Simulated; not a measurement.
# Li2Be: structure types compared, part 3 of 4

2 trial structures of Li2Be are relaxed, then compared.

DFT PBE, scalar-relativistic, plane waves, PAW. The steps go on from the part before.

## (6) Rough relaxation on the coarse mesh (candidate B)

Contents of input.yaml:

```yaml
crystal:
  lattice:
    - [4.0005498346, 0.0, 0.0]
    - [0.0, 4.8785985955, 0.0]
    - [0.0, 0.0, 3.5819171249]
  atoms:
    - { symbol: Li, position: [0.75, 0.1666666667, 0.75] }
    - { symbol: Li, position: [0.25, 0.3333333333, 0.75] }
    - { symbol: Li, position: [0.75, 0.6666666667, 0.75] }
    - { symbol: Li, position: [0.25, 0.8333333333, 0.75] }
    - { symbol: Be, position: [0.0, 0.0, 0.5] }
    - { symbol: Be, position: [0.5, 0.5, 0.5] }
basis:
  ecutwfc: 420
kpoints:
  mp_grid: { grid: [4, 4, 6] }
hamiltonian:
  xc: pbe
scf:
  occupations: { method: gaussian, width: 0.1 }
  lower_state_search: "off"
output:
  forces: true
  stress: true
  eigenvalues: true
relax:
  adjacent_minimum: "off"
  f_tol: 0.04
  max_steps: 70
  cell: { stress_tol: 0.4 }
```

Launch:

```bash
> dft run input.yaml --threads 1 --pin off --max-ram 2560MiB --backend cpu --events-out ev --progress --plain --runs-dir out
```

Log:

```text
Warning: RAYON_NUM_THREADS=1 ignored (pool sized by the plan → 1); use --threads N
Engine: dft, aarch64-unknown-linux-gnu
Pseudopotentials: kind: paw
Pseudopotential: Li, paw, valence charge 3, recommended cutoff 420 eV (normal), Li.paw
Pseudopotential: Be, paw, valence charge 2, recommended cutoff 420 eV (normal), Be.paw
Functional definition: PBE
  parameter kappa = 0.804
  parameter beta = 0.06672455060314922
  exchange = pbe_x(kappa = kappa, mu = beta*pi^2/3)
  correlation = pbe_c(beta = beta)
Crystal: 6 atoms, lattice volume = 69.909 Å³
Basis set: ecut = 420 eV, 1351 PW (Γ), exchange–correlation on 54×72×48 points (8 copies of the dense FFT grid, shifted against one another)
Bands: 14, of which v1, the nominal top of the filled ones, is band 8 counted from 1 (7 counted from 0)
Symmetry: 4 space group operations
Space group: Pba2 (ITA 32), of the structure as read, at distance tolerance 4.1e-5 Å
k-points: 36 of 96 (time reversal used)
Non-local potential: Li, projectors of the file, l = 0: 3, l = 1: 2, l = 2: 1
Non-local potential: Be, projectors of the file, l = 0: 2, l = 1: 2, l = 2: 1
PAW form: soft (Blöchl's): semilocal exchange-correlation on the pseudo side does not see the compensation charge
PAW one-centre angular grid: Li, 110 points (default); XC on 64 Gauss nodes
PAW one-centre angular grid: Be, 110 points (default); XC on 64 Gauss nodes
Initial density: superposition of atomic densities (neutral atoms: chi_scale 0, normalization atom), corrected by the library's trained network
Initial wavefunctions: pseudopotential atomic-orbital guess
Functional: x = pbe(κ = 0.804, μ = 0.2195149727645171), c = pbe(β = 0.06672455060314922)
SCF iter   1: F=—  HF=-991.924237 eV  |F-HF|=—  |Δ(HF+E_count)|=         —  Δρ=4.91e-3  dr2=2.15e-2  ethr=1.77e-3  ⟨swp⟩=6.4  Hψ=3147  notcnv=0
preconditioner: auto → none  [insulator: Δε(μ)=0.181 eV  Ē_g=5.306 eV  σ=0.100 eV  W_gap=0.69  n_scr=10 (ndim 8)  ℏωp=12.6 eV  f_vac=0.000  D(μ)=0.51/eV (n_scr^D=0)  ε∞_Penn≈6.6]
SCF iter   2: F=—  HF=-991.919922 eV  |F-HF|=—  |Δ(HF+E_count)|=   4.31e-3  Δρ=2.28e-3  dr2=3.87e-3  ethr=1.35e-4  ⟨swp⟩=1.1  Hψ=799  notcnv=0
SCF iter   3: F=—  HF=-991.920832 eV  |F-HF|=—  |Δ(HF+E_count)|=   9.10e-4  Δρ=2.96e-4  dr2=6.68e-5  ethr=2.42e-5  ⟨swp⟩=1.6  Hψ=542  notcnv=0
SCF iter   4: F=—  HF=-991.920897 eV  |F-HF|=—  |Δ(HF+E_count)|=   6.47e-5  Δρ=8.36e-5  dr2=3.61e-6  ethr=4.17e-7  ⟨swp⟩=2.0  Hψ=595  notcnv=0
SCF iter   5: F=—  HF=-991.920899 eV  |F-HF|=—  |Δ(HF+E_count)|=   2.03e-6  Δρ=1.90e-5  dr2=1.34e-7  ethr=2.26e-8  ⟨swp⟩=2.1  Hψ=596  notcnv=0
SCF iter   6: F=-991.920899 eV  HF=-991.920899 eV  |F-HF|=2.26e-9  |Δ(HF+E_count)|=   1.20e-7  Δρ=2.85e-6  dr2=2.87e-9  ethr=6.25e-10  ⟨swp⟩=6.5  Hψ=1889  notcnv=0
SCF 1 converged in 6 iterations: F = -991.920899 eV  dr2 = 2.87e-9
relax step   1: F+E_penalty+E_count = -991.92089869 eV  Δ(F+E_penalty+E_count) = +0.000e0 eV  max|allowed force component| = 8.239e0 eV/Å  Δτ_max = 0.0000 Å  P = +34.383 GPa  Ω = 69.909 Å³  (6 SCF iters, dr2 threshold 1.00e-7 eV, accepted)
Crystal: 6 atoms, lattice volume = 70.812 Å³
Basis set: ecut = 420 eV, 1375 PW (Γ), exchange–correlation on 54×72×48 points (8 copies of the dense FFT grid, shifted against one another)
Initial density: handed on by an earlier stage of this run
Initial wavefunctions: those handed on with the density
iter 1 solved again at ethr=1.52e-3 eV; its pass at ethr=3.10e-3 eV (dr2=2.44e-1 eV) is discarded
SCF iter   1: F=—  HF=-995.941123 eV  |F-HF|=—  |Δ(HF+E_count)|=         —  Δρ=1.43e-2  dr2=2.44e-1  ethr=1.52e-3  ⟨swp⟩=1.0  Hψ=3765  notcnv=0
preconditioner: auto → none  [insulator: Δε(μ)=0.332 eV  Ē_g=5.421 eV  σ=0.100 eV  W_gap=0.66  n_scr=10 (ndim 8)  ℏωp=12.5 eV  f_vac=0.000  D(μ)=0.42/eV (n_scr^D=0)  ε∞_Penn≈6.3]
SCF iter   2: F=—  HF=-995.869044 eV  |F-HF|=—  |Δ(HF+E_count)|=   7.21e-2  Δρ=4.01e-3  dr2=9.95e-3  ethr=1.52e-3  ⟨swp⟩=2.3  Hψ=782  notcnv=0
SCF iter   3: F=—  HF=-995.868305 eV  |F-HF|=—  |Δ(HF+E_count)|=   7.39e-4  Δρ=1.35e-3  dr2=8.34e-4  ethr=6.22e-5  ⟨swp⟩=1.2  Hψ=536  notcnv=0
SCF iter   4: F=—  HF=-995.868432 eV  |F-HF|=—  |Δ(HF+E_count)|=   1.27e-4  Δρ=4.32e-5  dr2=8.56e-7  ethr=5.22e-6  ⟨swp⟩=1.8  Hψ=619  notcnv=0
SCF iter   5: F=—  HF=-995.868435 eV  |F-HF|=—  |Δ(HF+E_count)|=   3.33e-6  Δρ=1.18e-5  dr2=5.49e-8  ethr=3.75e-9  ⟨swp⟩=6.0  Hψ=2543  notcnv=0
SCF iter   6: F=-995.868435 eV  HF=-995.868435 eV  |F-HF|=2.08e-10  |Δ(HF+E_count)|=   2.14e-8  Δρ=1.21e-6  dr2=1.03e-9  ethr=3.43e-10  ⟨swp⟩=1.9  Hψ=1598  notcnv=0
SCF 2 converged in 6 iterations: F = -995.868435 eV  dr2 = 1.03e-9
relax step   2: F+E_penalty+E_count = -995.86843527 eV  Δ(F+E_penalty+E_count) = -3.948e0 eV  max|allowed force component| = 6.040e0 eV/Å  Δτ_max = 0.1400 Å  P = +23.117 GPa  Ω = 70.812 Å³  energy of the carried Pulay correction = -5.569e-5 eV  (6 SCF iters, dr2 threshold 6.00e-7 eV, accepted)
Crystal: 6 atoms, lattice volume = 74.045 Å³
Basis set: ecut = 420 eV, 1441 PW (Γ), exchange–correlation on 54×72×48 points (8 copies of the dense FFT grid, shifted against one another)
iter 1 solved again at ethr=2.08e-3 eV; its pass at ethr=3.10e-3 eV (dr2=3.33e-1 eV) is discarded
SCF iter   1: F=—  HF=-999.494892 eV  |F-HF|=—  |Δ(HF+E_count)|=         —  Δρ=1.58e-2  dr2=3.33e-1  ethr=2.08e-3  ⟨swp⟩=1.0  Hψ=3960  notcnv=0
preconditioner: auto → none  [insulator: Δε(μ)=0.231 eV  Ē_g=5.448 eV  σ=0.100 eV  W_gap=0.52  n_scr=10 (ndim 8)  ℏωp=12.2 eV  f_vac=0.000  D(μ)=0.27/eV (n_scr^D=0)  ε∞_Penn≈6.0]
SCF iter   2: F=—  HF=-999.389855 eV  |F-HF|=—  |Δ(HF+E_count)|=   1.05e-1  Δρ=4.22e-3  dr2=1.39e-2  ethr=2.08e-3  ⟨swp⟩=2.3  Hψ=782  notcnv=0
SCF iter   3: F=—  HF=-999.387608 eV  |F-HF|=—  |Δ(HF+E_count)|=   2.25e-3  Δρ=1.32e-3  dr2=9.12e-4  ethr=8.68e-5  ⟨swp⟩=1.8  Hψ=616  notcnv=0
SCF iter   4: F=—  HF=-999.387700 eV  |F-HF|=—  |Δ(HF+E_count)|=   9.22e-5  Δρ=8.02e-5  dr2=1.75e-6  ethr=5.70e-6  ⟨swp⟩=2.0  Hψ=757  notcnv=0
SCF iter   5: F=—  HF=-999.387673 eV  |F-HF|=—  |Δ(HF+E_count)|=   2.65e-5  Δρ=2.34e-5  dr2=1.83e-7  ethr=3.75e-9  ⟨swp⟩=6.3  Hψ=2620  notcnv=0
SCF iter   6: F=-999.387673 eV  HF=-999.387673 eV  |F-HF|=2.61e-9  |Δ(HF+E_count)|=   1.06e-7  Δρ=1.60e-6  dr2=1.91e-9  ethr=1.14e-9  ⟨swp⟩=2.9  Hψ=1846  notcnv=0
SCF 3 converged in 6 iterations: F = -999.387673 eV  dr2 = 1.91e-9
relax step   3: F+E_penalty+E_count = -999.38767336 eV  Δ(F+E_penalty+E_count) = -3.519e0 eV  max|allowed force component| = 2.905e0 eV/Å  Δτ_max = 0.1949 Å  P = +11.155 GPa  Ω = 74.045 Å³  energy of the carried Pulay correction = -2.494e-4 eV  (6 SCF iters, dr2 threshold 6.00e-7 eV, accepted)
[... from here on, the SCF cycles and remarks between the steps are left out ...]
relax step   4: F+E_penalty+E_count = -1000.78698734 eV  Δ(F+E_penalty+E_count) = -1.399e0 eV  max|allowed force component| = 9.708e-1 eV/Å  Δτ_max = 0.1567 Å  P = +5.358 GPa  Ω = 77.085 Å³  energy of the carried Pulay correction = -4.238e-4 eV  (5 SCF iters, dr2 threshold 6.00e-7 eV, accepted)
relax step   5: F+E_penalty+E_count = -1001.32546271 eV  Δ(F+E_penalty+E_count) = -5.385e-1 eV  max|allowed force component| = 3.226e-1 eV/Å  Δτ_max = 0.0859 Å  P = +2.916 GPa  Ω = 79.551 Å³  energy of the carried Pulay correction = -5.600e-4 eV  (5 SCF iters, dr2 threshold 6.00e-7 eV, accepted)
relax step   6: F+E_penalty+E_count = -1001.67579653 eV  Δ(F+E_penalty+E_count) = -3.503e-1 eV  max|allowed force component| = 1.489e-1 eV/Å  Δτ_max = 0.0755 Å  P = +1.645 GPa  Ω = 81.045 Å³  energy of the carried Pulay correction = -6.404e-4 eV  (5 SCF iters, dr2 threshold 6.00e-7 eV, accepted)
relax step   7: F+E_penalty+E_count = -1001.93002648 eV  Δ(F+E_penalty+E_count) = -2.542e-1 eV  max|allowed force component| = 2.837e-2 eV/Å  Δτ_max = 0.0530 Å  P = +1.296 GPa  Ω = 81.058 Å³  energy of the carried Pulay correction = -6.411e-4 eV  (5 SCF iters, dr2 threshold 6.00e-7 eV, accepted)
relax step   8: F+E_penalty+E_count = -1002.11526812 eV  Δ(F+E_penalty+E_count) = -1.852e-1 eV  max|allowed force component| = 9.984e-2 eV/Å  Δτ_max = 0.0241 Å  P = +1.495 GPa  Ω = 81.141 Å³  energy of the carried Pulay correction = -6.456e-4 eV  (5 SCF iters, dr2 threshold 6.00e-7 eV, accepted)
relax step   9: F+E_penalty+E_count = -1002.20785607 eV  Δ(F+E_penalty+E_count) = -9.259e-2 eV  max|allowed force component| = 6.973e-2 eV/Å  Δτ_max = 0.0405 Å  P = +1.292 GPa  Ω = 81.178 Å³  energy of the carried Pulay correction = -6.475e-4 eV  (4 SCF iters, dr2 threshold 6.00e-7 eV, accepted)
relax step  10: F+E_penalty+E_count = -1002.28627935 eV  Δ(F+E_penalty+E_count) = -7.842e-2 eV  max|allowed force component| = 6.172e-2 eV/Å  Δτ_max = 0.0345 Å  P = +0.634 GPa  Ω = 81.800 Å³  energy of the carried Pulay correction = -6.805e-4 eV  (5 SCF iters, dr2 threshold 6.00e-7 eV, accepted)
relax step  11: F+E_penalty+E_count = -1002.36174002 eV  Δ(F+E_penalty+E_count) = -7.546e-2 eV  max|allowed force component| = 7.738e-2 eV/Å  Δτ_max = 0.0635 Å  P = +0.210 GPa  Ω = 81.313 Å³  energy of the carried Pulay correction = -6.547e-4 eV  (5 SCF iters, dr2 threshold 6.00e-7 eV, accepted)
relax step  12: F+E_penalty+E_count = -1002.43329617 eV  Δ(F+E_penalty+E_count) = -7.156e-2 eV  max|allowed force component| = 2.026e-1 eV/Å  Δτ_max = 0.0895 Å  P = -0.532 GPa  Ω = 81.912 Å³  energy of the carried Pulay correction = -6.864e-4 eV  (5 SCF iters, dr2 threshold 6.00e-7 eV, accepted)
relax step  13: F+E_penalty+E_count = -1002.55070576 eV  Δ(F+E_penalty+E_count) = -1.174e-1 eV  max|allowed force component| = 2.249e-1 eV/Å  Δτ_max = 0.1382 Å  P = -1.406 GPa  Ω = 80.490 Å³  energy of the carried Pulay correction = -6.107e-4 eV  (7 SCF iters, dr2 threshold 6.00e-7 eV, accepted)
relax step  14: F+E_penalty+E_count = -1002.71863463 eV  Δ(F+E_penalty+E_count) = -1.679e-1 eV  max|allowed force component| = 1.238e-1 eV/Å  Δτ_max = 0.1343 Å  P = -1.224 GPa  Ω = 78.025 Å³  energy of the carried Pulay correction = -4.762e-4 eV  (5 SCF iters, dr2 threshold 6.00e-7 eV, accepted)
relax step  15: F+E_penalty+E_count = -1002.76385251 eV  Δ(F+E_penalty+E_count) = -4.522e-2 eV  max|allowed force component| = 1.059e-1 eV/Å  Δτ_max = 0.1916 Å  P = +0.041 GPa  Ω = 74.481 Å³  energy of the carried Pulay correction = -2.748e-4 eV  (5 SCF iters, dr2 threshold 6.00e-7 eV, accepted)
relax step  16: F+E_penalty+E_count = -1002.78223343 eV  Δ(F+E_penalty+E_count) = -1.838e-2 eV  max|allowed force component| = 1.524e-2 eV/Å  Δτ_max = 0.0653 Å  P = +0.082 GPa  Ω = 74.472 Å³  energy of the carried Pulay correction = -2.743e-4 eV  (5 SCF iters, dr2 threshold 6.00e-7 eV, accepted)
relax step  17: F+E_penalty+E_count = -1002.89606375 eV  Δ(F+E_penalty+E_count) = -1.138e-1 eV  max|allowed force component| = 2.183e-2 eV/Å  Δτ_max = 0.0000 Å  P = +1.206 GPa  Ω = 74.472 Å³  stress off target by 3.05e0 GPa  SCF on the basis re-selected at this cell (its energy is not comparable with the rows above)  (5 SCF iters)
relax step  18: F+E_penalty+E_count = -1002.92903567 eV  Δ(F+E_penalty+E_count) = -3.297e-2 eV  max|allowed force component| = 4.534e-2 eV/Å  Δτ_max = 0.0120 Å  P = +0.281 GPa  Ω = 76.215 Å³  energy of the carried Pulay correction = -1.215e-4 eV  (5 SCF iters, dr2 threshold 6.00e-7 eV, accepted)
relax step  19: F+E_penalty+E_count = -1002.92289604 eV  Δ(F+E_penalty+E_count) = +6.140e-3 eV  max|allowed force component| = 2.932e-2 eV/Å  Δτ_max = 0.0050 Å  P = +0.065 GPa  Ω = 76.730 Å³  energy of the carried Pulay correction = -1.681e-4 eV  (4 SCF iters, dr2 threshold 6.00e-7 eV, rejected (line search))
relax step  20: F+E_penalty+E_count = -1002.93445906 eV  Δ(F+E_penalty+E_count) = -5.423e-3 eV  max|allowed force component| = 3.785e-3 eV/Å  Δτ_max = 0.0021 Å  P = -0.023 GPa  Ω = 76.816 Å³  energy of the carried Pulay correction = -1.684e-4 eV  (5 SCF iters, accepted)
Basis set: ecut = 420 eV, 1477 PW (Γ), exchange–correlation on 60×108×36 points (8 copies of the dense FFT grid, shifted against one another)
iter 1 solved again at ethr=1.94e-8 eV; its pass at ethr=3.10e-3 eV (dr2=3.10e-6 eV) is discarded
SCF iter   1: F=—  HF=-1002.934616 eV  |F-HF|=—  |Δ(HF+E_count)|=         —  Δρ=1.86e-4  dr2=6.16e-7  ethr=1.94e-8  ⟨swp⟩=2.1  Hψ=3787  notcnv=0
preconditioner: auto → none  [insulator: Δε(μ)=0.153 eV  Ē_g=6.147 eV  σ=0.100 eV  W_gap=0.55  n_scr=10 (ndim 8)  ℏωp=12.0 eV  f_vac=0.000  D(μ)=1.85/eV (n_scr^D=10)  ε∞_Penn≈4.8]
SCF iter   2: F=—  HF=-1002.934608 eV  |F-HF|=—  |Δ(HF+E_count)|=   7.87e-6  Δρ=9.32e-5  dr2=1.51e-7  ethr=3.85e-9  ⟨swp⟩=2.1  Hψ=787  notcnv=0
SCF iter   3: F=-1002.934641 eV  HF=-1002.934641 eV  |F-HF|=6.40e-8  |Δ(HF+E_count)|=   3.35e-5  Δρ=4.23e-6  dr2=2.01e-9  ethr=2.40e-11  ⟨swp⟩=2.7  Hψ=1820  notcnv=0
SCF 21 converged in 3 iterations: F = -1002.934641 eV  dr2 = 2.01e-9
relax step  21: F+E_penalty+E_count = -1002.93464143 eV  Δ(F+E_penalty+E_count) = -1.824e-4 eV  max|allowed force component| = 3.784e-3 eV/Å  Δτ_max = 0.0000 Å  P = -0.023 GPa  Ω = 76.816 Å³  stress off target by 7.92e-2 GPa  SCF on the basis re-selected at this cell (its energy is not comparable with the rows above)  (3 SCF iters)
basis re-selected at this cell: Δ(F+E_penalty+E_count) = -1.824e-4 eV, ΔP = -0.000 GPa vs the last step (what re-selecting the basis moved, of the pressure what is left beyond the Pulay correction that the steps carried, after the strain that the cell walked since its last selection, with what the two solves' SCF thresholds leave and, on support functions, any second-order correction that the steps lacked; it is no measure of the basis error at this ecutwfc). The dense FFT grid was sized anew with the basis: this SCF ran on 30×54×18 points, the steps before it on 30×50×18, so part of this shift can come from that change (see relax.cell in the input reference). This SCF's stress stands 7.92e-2 GPa from its target on what of the cell is left free (relax.cell.stress_tol is 4.00e-1 GPa) and its largest allowed force component is 3.78e-3 eV/Å (relax.f_tol is 4.00e-2 eV/Å): within both
SCF converged after 3 iterations
Free energy (F): -1002.934641 eV
Harris-Foulkes:  -1002.934641 eV  (|F-HF|=6.40e-8)
Internal energy: -1002.925376 eV  (E = F + TS)
E sigma→0 (E₀):  -1002.930009 eV
Entropy (-TS):   -0.009266 eV (-1.544 meV/atom)
Fermi energy:    2.672236 eV
--- Per-component energies (eV) ---
  E_band       = -337.358198
  E_kinetic    = 123.452730
  E_local      = -483.583599  (includes V_loc(G=0)·N_el)
  E_nonlocal   = -123.285463
  E_hartree    = 145.963286
  E_xc         = -79.043646
  E_vxc        = -92.508619  (∫ρ·V_xc dr)
  E_paw        = -203.136066  (= ΣΔE_a)
  E_vpaw       = -53.359793  (= ΣTr[D̂ρ^β])
  E_aug_tail   = 0.000045  (compensation charges beyond the density's cutoff)
  E_ewald      = -383.292663
  E_smearing   = -0.009266  (= −TS)
  E_closure    = -0.000000  (closes the sum)
  Σ components = -1002.934641   (vs F -1002.934641, Δ=0.00e0)
--- Forces (eV/Å), atoms counted from 1 ---
  atom   1  Li    -0.00147483    -0.00217482     0.00189197
  atom   2  Li    -0.00147483     0.00217482     0.00189197
  atom   3  Li     0.00147483    -0.00217482     0.00189197
  atom   4  Li     0.00147483     0.00217482     0.00189197
  atom   5  Be     0.00000000     0.00000000    -0.00378404
  atom   6  Be     0.00000000     0.00000000    -0.00378404
  max |Σ_I F_I| component: 1.99e-7 eV/Å
--- Stress (GPa, compression-positive) ---
        0.033806       0.000000       0.000000
        0.000000      -0.024743       0.000000
        0.000000       0.000000      -0.079162
  P = ⅓ Tr σ = -0.0234 GPa (-0.234 kbar)
--- Band table (eV; the first three rows and the last of 36) ---
  k-point 0: bands = ["-42.8850", "-42.8593", "-42.8221", "-42.7965", "-2.8093", "-1.7681", "0.0582", "2.2691", "3.8563", "4.0504", "5.3137", "5.7658", "6.9217", "8.5325"]
  k-point 1: bands = ["-42.8671", "-42.8420", "-42.8058", "-42.7808", "-2.3028", "-1.2164", "0.5688", "2.9581", "4.5264", "4.7214", "5.9851", "6.4583", "7.0859", "7.8329"]
  k-point 2: bands = ["-42.8310", "-42.8074", "-42.7729", "-42.7494", "-0.7934", "0.3901", "1.9671", "4.9784", "5.0042", "6.3858", "6.4730", "6.6739", "8.0897", "8.4980"]
  k-point 35: bands = ["-42.7846", "-42.7846", "-42.7618", "-42.7618", "2.3293", "2.3293", "3.2571", "3.2571", "4.4068", "4.4068", "7.5940", "7.5940", "8.0281", "8.0281"]
--- Relaxed structure (19 steps of the walk, 18 accepted, 2 SCFs on fresh bases) ---
  F+E_penalty+E_count = -1002.93464143 eV   max|allowed force component| = 3.784e-3 eV/Å   (the final SCF, on the basis selected at the relaxed cell)
  cell:  # Å, volume = 76.8163 Å³
    - [4.172204339633883, 0.0, 0.0]
    - [0.0, 7.6021393121990295, 0.0]
    - [0.0, 0.0, 2.4218761312931956]
  atoms:
    - { symbol: Li, position: [0.5002453821597223, 0.16503125394484502, 0.833075631791471] }
    - { symbol: Li, position: [0.0002453821597222189, 0.33496874605515503, 0.833075631791471] }
    - { symbol: Li, position: [0.9997546178402777, 0.6650312539448451, 0.833075631791471] }
    - { symbol: Li, position: [0.49975461784027775, 0.8349687460551548, 0.833075631791471] }
    - { symbol: Be, position: [2.0145321223363116e-18, -4.148412737159929e-19, 0.33384873641705803] }
    - { symbol: Be, position: [0.5, 0.5, 0.33384873641705803] }
```

Wall time 72 s (1 thread of Arm Neoverse V2, shared host); peak memory 0.35 GiB.

The steps of the relaxation:

```
step  energy from step 1 (eV/cell)  largest force component (eV/Å)  pressure (GPa)  volume (Å³)
   1                        0.0000                          8.2394           34.38        69.91
   2                       -3.9475                          6.0398           23.12        70.81
   3                       -7.4668                          2.9046           11.16        74.05
   4                       -8.8661                          0.9708            5.36        77.09
   5                       -9.4046                          0.3226            2.92        79.55
   6                       -9.7549                          0.1489            1.65        81.04
   7                      -10.0091                          0.0284            1.30        81.06
   8                      -10.1944                          0.0998            1.50        81.14
   9                      -10.2870                          0.0697            1.29        81.18
  10                      -10.3654                          0.0617            0.63        81.80
  11                      -10.4408                          0.0774            0.21        81.31
  12                      -10.5124                          0.2026           -0.53        81.91
  13                      -10.6298                          0.2249           -1.41        80.49
  14                      -10.7977                          0.1238           -1.22        78.02
  15                      -10.8430                          0.1059            0.04        74.48
  16                      -10.8613                          0.0152            0.08        74.47
  17                      -10.9752                          0.0218            1.21        74.47
  18                      -11.0081                          0.0453            0.28        76.22
  19                      -11.0020                          0.0293            0.07        76.73
  20                      -11.0136                          0.0038           -0.02        76.82
  21                      -11.0137                          0.0038           -0.02        76.82
```

Step 1 is the start. Steps 17, 21 each repeat the geometry before them on a plane-wave basis chosen anew, so the energy can jump there without any move. Step 19 was tried and not accepted.

|  | before | after | change |
| --- | --- | --- | --- |
| a (Å) | 4.001 | 4.172 | +4.3 % |
| b (Å) | 4.879 | 7.602 | +55.8 % |
| c (Å) | 3.582 | 2.422 | -32.4 % |
| volume (Å³/atom) | 11.65 | 12.80 | +9.9 % |
| shortest distance (Å) | 1.569 | 2.422 | +54.3 % |
| space group (0.01 Å) | Pba2 | Cmmm | changed |

Forces and stress were held to the start's 4 operations: a distortion of lower symmetry was not tested.

(Continued in part 4 of 4.)
